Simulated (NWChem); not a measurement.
```json
[
 {"": "A", "SMILES": "C=C=CC=C", "formula": "C5H6", "geometry optimised at": "PBE-D3(BJ)/def2-SVP"},
 {"": "B", "SMILES": "[SiH2]1N(C)C=C1", "formula": "C3H7NSi", "geometry optimised at": "PBE0/def2-SVP"},
 {"": "C", "SMILES": "C(=C)=C(C)C", "formula": "C5H8", "geometry optimised at": "PBE0/def2-SVP"},
 {"": "D", "SMILES": "O=CC(F)(F)[SiH3]", "formula": "C2H4F2OSi", "geometry optimised at": "PBE0/def2-SVP"}
]
```

### Question
Rank by dipole moment, lowest first, as NWChem gives it at B97-2/def2-SVP. Flexible species stand in one conformer each, which need not be the lowest.

### Answer
A (0.22 D), C (0.64 D), B (1.01 D), D (2.18 D)
